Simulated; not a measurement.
# N on a two-dimensional sheet of GaO of the M2X2 type: a line through an energy map, part 2 of 2

How does the energy of N on a two-dimensional sheet of GaO of the M2X2 type (4 atoms of substrate and one adsorbate in a 1 × 1 cell) vary with height of N5 above the plane of O3, at position of N5 along the long diagonal of the hexagonal surface cell, from above O3 = 1.78 Å?

DFT PBE+D3(BJ), scalar-relativistic, plane waves, PAW. The steps go on from the part before.

## 9. Variant: occupations.method fermi_dirac, occupations.width 0.001, dr2_threshold 1.0e-09, ecutwfc left out

File input.yaml:

```yaml
crystal:
  lattice:
    - [3.0831937145, 0.0, 0.0]
    - [-1.5415968572, 2.6701240815, 0.0]
    - [0.0, 0.0, 20.9706664924]
  atoms:
    - { symbol: Ga, position: [0.0, 0.0, 0.3448307278] }
    - { symbol: Ga, position: [0.0, 0.0, 0.2259983633] }
    - { symbol: O, position: [0.3333333333, 0.6666666667, 0.3800864648] }
    - { symbol: O, position: [0.3333333333, 0.6666666667, 0.1907426262] }
    - { symbol: "N", position: [0.6666666667, 0.3333333333, 0.5293425698], spin: 3.0 }
kpoints:
  mp_grid: { grid: [9, 9, 1] }
hamiltonian:
  xc: pbe
  pseudopotentials: { kind: paw, paw: { folder: soft_1 } }
  dispersion: d3bj
scf:
  occupations: { method: fermi_dirac, width: 0.001 }
  convergence: { dr2_threshold: 1.0e-09 }
output:
  forces: true
  eigenvalues: true
magnetization:
  spin_polarized: true
efield:
  axis: 3
  dipole_correction: true
  ramp_width: 0.04
```

Started as:

```bash
$ dft run input.yaml --threads 1 --pin off --max-ram 3072MiB --backend cpu --events-out ev --progress --plain --runs-dir out
```

Standard output:

```text
Warning: RAYON_NUM_THREADS=1 ignored (pool sized by the plan → 1); use --threads N
Engine: dft, aarch64-unknown-linux-gnu
Pseudopotentials: kind: paw
Pseudopotential: Ga, paw, valence charge 13, recommended cutoff 420 eV (normal), <dir>
Pseudopotential: O, paw, valence charge 6, recommended cutoff 420 eV (normal), <dir>
Pseudopotential: N, paw, valence charge 5, recommended cutoff 420 eV (normal), <dir>
Functional definition: PBE
  parameter kappa = 0.804
  parameter beta = 0.06672455060314922
  exchange = pbe_x(kappa = kappa, mu = beta*pi^2/3)
  correlation = pbe_c(beta = beta)
Crystal: 5 atoms, lattice volume = 172.641 Å³
Basis set: ecut = 420 eV, 3371 PW (Γ), exchange–correlation on 48×48×288 points (8 copies of the dense FFT grid, shifted against one another)
Bands: 28, of which v1, the nominal top of the filled ones, is band 22 counted from 1 (21 counted from 0)
Symmetry: 6 space group operations
k-points: 12 of 81 (time reversal used)
Non-local potential: Ga, projectors of the file, l = 0: 2, l = 1: 2, l = 2: 3, l = 3: 1
Non-local potential: O, projectors of the file, l = 0: 2, l = 1: 2, l = 2: 1
Non-local potential: N, projectors of the file, l = 0: 2, l = 1: 2, l = 2: 1
PAW form: soft (Blöchl's): semilocal exchange-correlation on the pseudo side does not see the compensation charge
PAW one-centre angular grid: Ga, 590 points (default); XC on 64 Gauss nodes
PAW one-centre angular grid: O, 110 points (default); XC on 64 Gauss nodes
PAW one-centre angular grid: N, 110 points (default); XC on 64 Gauss nodes
Starting moments: Σ|m| = 3 μB on 1 of 5 sites
Initial wavefunctions: pseudopotential atomic-orbital guess
Functional: x = pbe(κ = 0.804, μ = 0.2195149727645171), c = pbe(β = 0.06672455060314922)
SCF iter   1: F=—  HF=-9083.982262 eV  |F-HF|=—  |Δ(HF+E_count)|=         —  Δρ=4.20e-2 (↑4.20e-2 ↓4.16e-2)  dr2=1.22e1  dr2_m=1.64e-2  M=3.000 μB ∫|m|=3.002 μB  β_m=1.00  ethr=3.10e-3  p=-0.000 e·Å  D=-2.36e-6 V/Å  ΔV_dip=0.00 eV  dr2_dipole=8.12e-5  V_vac-E_F(+/−)=7.36/7.36 eV  ⟨swp⟩=7.9  Hψ=3102  notcnv=0
efield: sawtooth ramp at fractional position 0.8400 (placed from the atoms, in the widest stretch of the axis that holds none; the zero of the levels goes with the place), width 0.0400; the density the first Hamiltonian is built on has a dipole p = -0.000 e·Å; the dipole correction subtracts the counter field D = -2.36e-6 V/Å, which shifts the + side's vacuum level by +0.00 eV against the − side's; the planar-averaged density in the ramp window peaks in size at 3.9e-6 e/Å³
preconditioner: auto → none  [insulator: Δε(μ)=1.110 eV  Ē_g=15.382 eV  σ=0.001 eV  W_gap=1.00  n_scr=14 (ndim 8)  ℏωp=18.5 eV  f_vac=0.531  D(μ)=0.00/eV (n_scr^D=0)  ε∞_Penn≈2.5]
SCF iter   2: F=—  HF=-9081.089311 eV  |F-HF|=—  |Δ(HF+E_count)|=    2.89e0  Δρ=1.51e-2 (↑1.51e-2 ↓1.49e-2)  dr2=8.87e-1  dr2_m=1.56e-3  M=3.000 μB ∫|m|=3.003 μB  β_m=1.00  ethr=3.10e-3  p=0.004 e·Å  D=3.91e-3 V/Å  ΔV_dip=-0.08 eV  dr2_dipole=1.36e-6  V_vac-E_F(+/−)=6.93/7.01 eV  ⟨swp⟩=3.0  Hψ=1667  notcnv=0  defer=46  κ⁻¹=1.0e0(r=1)
SCF iter   3: F=—  HF=-9080.975407 eV  |F-HF|=—  |Δ(HF+E_count)|=   1.14e-1  Δρ=9.49e-3 (↑9.49e-3 ↓9.40e-3)  dr2=2.87e-1  dr2_m=3.17e-4  M=3.000 μB ∫|m|=3.003 μB  β_m=1.00  ethr=2.06e-3  p=0.003 e·Å  D=3.44e-3 V/Å  ΔV_dip=-0.07 eV  dr2_dipole=5.09e-5  V_vac-E_F(+/−)=6.58/6.65 eV  ⟨swp⟩=2.5  Hψ=1005  notcnv=0  defer=49  κ⁻¹=1.5e-2(r=2)
SCF iter   4: F=—  HF=-9080.967302 eV  |F-HF|=—  |Δ(HF+E_count)|=   8.10e-3  Δρ=4.30e-3 (↑4.30e-3 ↓4.30e-3)  dr2=4.17e-2  dr2_m=5.62e-5  M=3.000 μB ∫|m|=3.003 μB  β_m=1.00  ethr=6.68e-4  p=-0.002 e·Å  D=-2.27e-3 V/Å  ΔV_dip=0.05 eV  dr2_dipole=8.35e-7  V_vac-E_F(+/−)=6.30/6.25 eV  ⟨swp⟩=2.7  Hψ=998  notcnv=0  defer=49  κ⁻¹=1.3e-3(r=3)
SCF iter   5: F=—  HF=-9080.976190 eV  |F-HF|=—  |Δ(HF+E_count)|=   8.89e-3  Δρ=8.68e-4 (↑8.68e-4 ↓8.41e-4)  dr2=3.79e-3  dr2_m=6.26e-6  M=3.000 μB ∫|m|=3.004 μB  β_m=1.20  ethr=9.70e-5  p=-0.002 e·Å  D=-2.31e-3 V/Å  ΔV_dip=0.05 eV  dr2_dipole=2.79e-4  V_vac-E_F(+/−)=6.31/6.26 eV  ⟨swp⟩=2.3  Hψ=1146  notcnv=0  defer=49
Mixer restart at iter 5: flushing history
spin-set hold released at iteration 5 (site moments contracting): the magnetisation degrees of freedom join the quasi-Newton model from the next iteration; the mixer history was flushed
SCF iter   6: F=—  HF=-9080.978015 eV  |F-HF|=—  |Δ(HF+E_count)|=   1.82e-3  Δρ=6.73e-4 (↑6.69e-4 ↓6.73e-4)  dr2=3.32e-3  dr2_m=6.62e-7  M=3.000 μB ∫|m|=3.004 μB  β_m=1.20  ethr=8.82e-6  p=-0.009 e·Å  D=-9.57e-3 V/Å  ΔV_dip=0.20 eV  dr2_dipole=5.60e-4  V_vac-E_F(+/−)=6.37/6.17 eV  ⟨swp⟩=3.4  Hψ=1053  notcnv=0  defer=49  κ⁻¹=1.0e0(r=1)
density mixer auto → broyden: gapped, with few screened modes (density of states about μ 0.15 of a free-electron gas's, 14 screened modes)
SCF iter   7: F=—  HF=-9080.978062 eV  |F-HF|=—  |Δ(HF+E_count)|=   4.72e-5  Δρ=4.83e-4 (↑4.83e-4 ↓4.83e-4)  dr2=6.48e-4  dr2_m=4.00e-7  M=3.000 μB ∫|m|=3.004 μB  β_m=1.20  ethr=7.73e-6  p=-0.004 e·Å  D=-4.34e-3 V/Å  ΔV_dip=0.09 eV  dr2_dipole=2.53e-5  V_vac-E_F(+/−)=6.32/6.23 eV  ⟨swp⟩=3.3  Hψ=888  notcnv=0  defer=49  κ⁻¹=2.7e-2(r=2)
SCF iter   8: F=—  HF=-9080.978783 eV  |F-HF|=—  |Δ(HF+E_count)|=   7.21e-4  Δρ=2.85e-4 (↑2.84e-4 ↓2.85e-4)  dr2=1.98e-4  dr2_m=2.42e-8  M=3.000 μB ∫|m|=3.004 μB  β_m=1.20  ethr=1.51e-6  p=-0.005 e·Å  D=-5.54e-3 V/Å  ΔV_dip=0.12 eV  dr2_dipole=3.97e-7  V_vac-E_F(+/−)=6.32/6.21 eV  ⟨swp⟩=3.0  Hψ=810  notcnv=0  defer=49  κ⁻¹=9.4e-3(r=3)
SCF iter   9: F=—  HF=-9080.979248 eV  |F-HF|=—  |Δ(HF+E_count)|=   4.65e-4  Δρ=5.84e-5 (↑4.98e-5 ↓5.84e-5)  dr2=1.07e-5  dr2_m=1.24e-7  M=3.000 μB ∫|m|=3.004 μB  β_m=1.20  ethr=4.61e-7  p=-0.005 e·Å  D=-5.65e-3 V/Å  ΔV_dip=0.12 eV  dr2_dipole=4.49e-9  V_vac-E_F(+/−)=6.32/6.20 eV  ⟨swp⟩=2.7  Hψ=981  notcnv=0  defer=49  κ⁻¹=3.7e-4(r=4)
SCF iter  10: F=—  HF=-9080.979258 eV  |F-HF|=—  |Δ(HF+E_count)|=   9.47e-6  Δρ=1.21e-5 (↑1.21e-5 ↓1.17e-5)  dr2=6.44e-7  dr2_m=1.42e-8  M=3.000 μB ∫|m|=3.004 μB  β_m=1.20  ethr=2.49e-8  p=-0.005 e·Å  D=-5.75e-3 V/Å  ΔV_dip=0.12 eV  dr2_dipole=2.06e-10  V_vac-E_F(+/−)=6.32/6.20 eV  ⟨swp⟩=2.5  Hψ=1018  notcnv=0  defer=49  κ⁻¹=4.7e-5(r=5)
SCF iter  11: F=—  HF=-9080.979310 eV  |F-HF|=—  |Δ(HF+E_count)|=   5.25e-5  Δρ=5.29e-6 (↑5.02e-6 ↓5.29e-6)  dr2=1.09e-7  dr2_m=3.85e-9  M=3.000 μB ∫|m|=3.004 μB  β_m=1.20  ethr=1.50e-9  p=-0.005 e·Å  D=-5.74e-3 V/Å  ΔV_dip=0.12 eV  dr2_dipole=2.10e-9  V_vac-E_F(+/−)=6.32/6.20 eV  ⟨swp⟩=2.2  Hψ=1090  notcnv=0  defer=49  κ⁻¹=6.1e-6(r=6)
SCF iter  12: F=—  HF=-9080.979311 eV  |F-HF|=—  |Δ(HF+E_count)|=   6.82e-8  Δρ=1.97e-6 (↑1.93e-6 ↓1.97e-6)  dr2=1.37e-8  dr2_m=3.77e-10  M=3.000 μB ∫|m|=3.004 μB  β_m=1.20  ethr=2.54e-10  p=-0.005 e·Å  D=-5.72e-3 V/Å  ΔV_dip=0.12 eV  dr2_dipole=9.66e-11  V_vac-E_F(+/−)=6.32/6.20 eV  ⟨swp⟩=2.2  Hψ=1019  notcnv=0  defer=49  κ⁻¹=1.9e-6(r=7)
SCF iter  13: F=—  HF=-9080.979311 eV  |F-HF|=—  |Δ(HF+E_count)|=   2.56e-8  Δρ=8.52e-7 (↑8.45e-7 ↓8.52e-7)  dr2=2.11e-9  dr2_m=2.29e-11  M=3.000 μB ∫|m|=3.004 μB  β_m=1.20  ethr=3.19e-11  p=-0.005 e·Å  D=-5.72e-3 V/Å  ΔV_dip=0.12 eV  dr2_dipole=7.30e-12  V_vac-E_F(+/−)=6.32/6.20 eV  ⟨swp⟩=2.2  Hψ=942  notcnv=0  defer=49  κ⁻¹=8.9e-8(r=8)
SCF iter  14: F=—  HF=-9080.979311 eV  |F-HF|=—  |Δ(HF+E_count)|=   7.72e-9  Δρ=2.97e-7 (↑2.97e-7 ↓2.47e-7)  dr2=2.00e-10  dr2_m=1.05e-11  M=3.000 μB ∫|m|=3.004 μB  β_m=1.20  ethr=2.33e-12  p=-0.005 e·Å  D=-5.72e-3 V/Å  ΔV_dip=0.12 eV  dr2_dipole=2.73e-12  V_vac-E_F(+/−)=6.32/6.20 eV  ⟨swp⟩=11.3  Hψ=3073  notcnv=0  κ⁻¹=7.3e-8(r=8)
SCF iter  15: F=-9080.979311 eV  HF=-9080.979311 eV  |F-HF|=9.64e-11  |Δ(HF+E_count)|=  7.55e-10  Δρ=1.13e-7 (↑1.06e-7 ↓1.13e-7)  dr2=3.17e-11  dr2_m=9.14e-13  M=3.000 μB ∫|m|=3.004 μB  ethr=1.00e-12  p=-0.005 e·Å  D=-5.72e-3 V/Å  ΔV_dip=0.12 eV  dr2_dipole=8.87e-14  V_vac-E_F(+/−)=6.32/6.20 eV  ⟨swp⟩=3.8  Hψ=1796  notcnv=0
SCF 1 converged in 15 iterations: F = -9080.979311 eV  dr2 = 3.17e-11
this state was not tested for a lower state beside it, because the mixer in use, unlike msr1, does not test its closes by its own steps (another_mixer; see scf.mixing.algorithm and scf.lower_state_search)
SCF converged after 15 iterations
Magnetization: 3.0000 μB (23.0000 up, 20.0000 down)
Absolute magnetization: 3.0038 μB (∫|ρ↑−ρ↓|, with the PAW one-centre terms)
Spin contamination: 0.0026 ħ² per cell (⟨S²⟩ above its minimum at these occupations)
Per-site moments (μB) at R_I (Å): [(8.713028997290472e-5, 0.7950997862758568), (0.0002447304801844935, 0.7950997866076598), (0.006974261174195652, 0.7950997862758568), (0.0012846273898543753, 0.7950997866076598), (2.796238396972305, 1.2718174072204125)]
Free energy (F): -9080.979311 eV
Harris-Foulkes:  -9080.979311 eV  (|F-HF|=9.64e-11)
Internal energy: -9080.979311 eV  (E = F + TS)
E sigma→0 (E₀):  -9080.979311 eV
Fermi energy:    -1.298485 eV
Dipole field:    D = -0.005720 V/Å  (p = -0.005457 e·Å, saw-weighted, corrected)
Work function:   Φ+ = 6.3192 eV   Φ− = 6.1992 eV
Levels:          The Fermi level and band energies are counted from a zero that moves with the ramp; work functions are not
--- Per-component energies (eV) ---
  E_band       = -500.454865
  E_kinetic    = 676.292867
  E_local      = -33730.316979  (includes V_loc(G=0)·N_el)
  E_nonlocal   = -37.711510
  E_hartree    = 16943.274739
  E_xc         = -323.659230
  E_vxc        = -362.476576  (∫ρ·V_xc dr)
  E_paw        = -4442.714452  (= ΣΔE_a)
  E_vpaw       = -932.555144  (= ΣTr[D̂ρ^β])
  E_aug_tail   = 0.001869  (compensation charges beyond the density's cutoff)
  E_efield     = 0.000016  (sawtooth field / dipole correction)
  E_vefield    = -0.238596  (∫n·V_field dr)
  E_ewald      = 11834.489064
  E_disp       = -0.635695  (pairwise vdW)
  E_smearing   = -0.000000  (= −TS)
  E_closure    = -0.000000  (closes the sum)
  Σ components = -9080.979311   (vs F -9080.979311, Δ=0.00e0)
--- Forces (eV/Å), atoms counted from 1 ---
  atom   1  Ga    -0.00000000     0.00000000     0.04242224
  atom   2  Ga    -0.00000000     0.00000000     0.00166720
  atom   3  O      0.00000000    -0.00000000    -0.00566349
  atom   4  O      0.00000000     0.00000000     0.00051598
  atom   5  N      0.00000000    -0.00000000    -0.03894416
  max |Σ_I F_I| component: 2.23e-6 eV/Å
--- Band table (eV; the first three rows and the last of 24) ---
  k-point 0 ↑: bands = ["-20.7387", "-20.6695", "-15.7419", "-15.7419", "-15.7032", "-15.7032", "-15.6262", "-15.4711", "-15.4711", "-15.3344", "-15.3344", "-15.3014", "-15.2387", "-8.7040", "-5.4235", "-4.0326", "-4.0326", "-3.9944", "-3.9944", "-3.7101", "-2.5848", "-2.1360", "-2.1360", "-0.3476", "2.5765", "4.5167", "4.7041", "5.8012"]
  k-point 1 ↑: bands = ["-20.6684", "-20.6050", "-15.7370", "-15.7170", "-15.6781", "-15.6769", "-15.5953", "-15.4810", "-15.4719", "-15.3548", "-15.3369", "-15.2314", "-15.1948", "-8.5450", "-5.4706", "-4.6504", "-4.5630", "-4.1696", "-4.1205", "-3.5883", "-2.4586", "-2.3663", "-2.1890", "0.2977", "3.0517", "4.7784", "4.9432", "6.0507"]
  k-point 2 ↑: bands = ["-20.4913", "-20.4422", "-15.7084", "-15.6602", "-15.6109", "-15.6024", "-15.5578", "-15.4659", "-15.4469", "-15.3702", "-15.3417", "-15.1245", "-15.0268", "-8.2325", "-6.3053", "-5.6264", "-4.8129", "-4.5051", "-4.4293", "-3.3970", "-3.1039", "-2.3206", "-2.1919", "1.4932", "3.6243", "5.1204", "5.5432", "5.6215"]
  k-point 11 ↓: bands = ["-20.0846", "-20.0641", "-15.6734", "-15.6079", "-15.5526", "-15.5169", "-15.4775", "-15.4380", "-15.3974", "-15.2300", "-14.8147", "-14.7248", "-9.8301", "-8.4118", "-7.8407", "-7.0560", "-6.6762", "-4.5897", "-4.1454", "-2.0902", "0.3359", "0.3476", "1.3496", "1.6737", "3.6214", "4.6385", "5.8772", "7.2027"]
```

It took 17 s on 1 thread of Arm Neoverse V1, shared host; peak memory 0.41 GiB.

| run | ending | energy change | gap (eV) | abs. moment (μB) | force (eV/Å) | cycles | time |
| --- | --- | --- | --- | --- | --- | --- | --- |
| step 8 | converged | 0 | 1.58 | 3.00 | 0.04 | 12 | 15 s |
| variant | converged | 0.0 meV/atom (σ→0) | 1.58 | 3.00 | 0.04 | 15 | 17 s |

The changed input (smearing and convergence setting) leaves the energy the same to the digits printed. Cost: 15 SCF cycles against 12.

## 10. What came out

The summary covers parts 1 to 2.

| height of N5 above the plane of O3 (Å) | step | energy (eV) | slope (eV per Å) | band gap on the k-mesh (eV) | magnetic moment (μB per cell) | dipole moment (e·Å) |
| --- | --- | --- | --- | --- | --- | --- |
| −0.30 | 3 | 4.07 | 0.12 | 0.00 | 0.61 | 0.028 |
| 0.16 | 4 | 3.48 | −2.63 | 0.00 | 0.00 | −0.004 |
| 0.62 | – | 2.60 | −0.37 | 0.00 | 0.00 | −0.061 |
| 1.07 | 5 | 1.62 | −3.62 | 0.13 | 3.00 | −0.041 |
| 1.53 | 6 | 0.50 | −1.46 | 0.79 | 3.00 | −0.037 |
| 1.93 | – | 0.13 | −0.53 | 1.09 | 3.00 | −0.028 |
| 2.43 | 7 | 0.00 | −0.08 | 1.36 | 3.00 | −0.016 |
| 3.13 | 8 | 0.0018 | 0.04 | 1.58 | 3.00 | −0.005 |

Energies count from the lowest point of the line. Rows without a step come from runs not printed here or follow by symmetry. Slopes come from the forces (and the stress, where the cell changes), not from differences of energies.

| run | outcome |
| --- | --- |
| step 9, run with occupations.method fermi_dirac, occupations.width 0.001, dr2_threshold 1.0e-09, ecutwfc left out (against step 8) | 0.0 meV/atom |

Of the points computed the energy is lowest at 2.43 Å. The highest point computed, at −0.30 Å, lies 4.07 eV above the lowest. This is one cut through a surface in two coordinates; the map's lowest point lies off it. The host is rigid and the atom is kept to this plane, so wells and barriers of the map are not those of diffusion. The gap on the mesh closes on part of the grid.
